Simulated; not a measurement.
# Rb2NaTiF6: the cost of one run

Method: DFT PBE+U, scalar-relativistic, plane waves, PAW.

2 further runs of the same task are left out: 2 that didn't finish.

### Step 1. The structure to begin with

Symmetry: Fm-3m, No. 225, cubic system. Conventional cell: a = 8.665 Å, b = 8.665 Å, c = 8.665 Å, α = 90.00°, β = 90.00°, γ = 90.00°. Rb (site symmetry -43m) has 12 F at 3.07 Å as nearest neighbours. Around Na (site symmetry m-3m) lie 6 F at 2.33 Å. Ti (site symmetry m-3m) is surrounded by 6 F at 2.00 Å. F (site symmetry 4mm) has 1 Ti at 2.00 Å and 1 Na at 2.33 Å as nearest neighbours.

Structure file:

```xyz
10
Lattice="0.0000 4.3326 4.3326 4.3326 0.0000 4.3326 4.3326 4.3326 0.0000" Properties=species:S:1:pos:R:3 pbc="T T T"
Rb    6.4990    6.4990    6.4990
Rb    2.1663    2.1663    2.1663
Na    4.3326    4.3326    4.3326
Ti    0.0000    0.0000    0.0000
F     1.9994    4.3326    4.3326
F     4.3326    4.3326    1.9994
F     6.6659    4.3326    4.3326
F     4.3326    1.9994    4.3326
F     4.3326    6.6659    4.3326
F     4.3326    4.3326    6.6659
```

The structure comes from the Materials Project (structure only).

### Step 2. Self-consistent density

File input.yaml:

```yaml
crystal:
  lattice:
    - [0.0, 4.332635, 4.332635]
    - [4.332635, 0.0, 4.332635]
    - [4.332635, 4.332635, 0.0]
  atoms:
    - { symbol: Rb, position: [0.75, 0.75, 0.75] }
    - { symbol: Rb, position: [0.25, 0.25, 0.25] }
    - { symbol: Na, position: [0.5, 0.5, 0.5] }
    - { symbol: Ti, position: [0.0, 0.0, 0.0], spin: 1.0 }
    - { symbol: F, position: [0.769268, 0.230732, 0.230732] }
    - { symbol: F, position: [0.230732, 0.230732, 0.769268] }
    - { symbol: F, position: [0.230732, 0.769268, 0.769268] }
    - { symbol: F, position: [0.230732, 0.769268, 0.230732] }
    - { symbol: F, position: [0.769268, 0.230732, 0.769268] }
    - { symbol: F, position: [0.769268, 0.769268, 0.230732] }
magnetization:
  spin_polarized: true
basis:
  ecutwfc: 420
  fft_grid_basis: typed
kpoints:
  mp_grid: { grid: [6, 6, 6] }
hamiltonian:
  xc: pbe
  hubbard: { sites: [{ species: Ti, l: d, u_eff: 4.0 }] }
  pseudopotentials: { kind: paw }
scf:
  occupations: { method: gaussian, width: 0.05 }
output:
  forces: true
  stress: true
  eigenvalues: true
  bader: true
  write_density: true
  volumetric_format: npy
  populations: true
  elf: true
```

The run is started by

```
$ dft run input.yaml --threads 2 --pin off --max-ram 4096MiB --backend cpu --events-out ev --progress --plain --runs-dir out
```

**Question.** How long does this run take on 2 threads of Arm Neoverse N1, shared host, and how much memory does it need?

About 18 min, with a peak of 3 GiB.
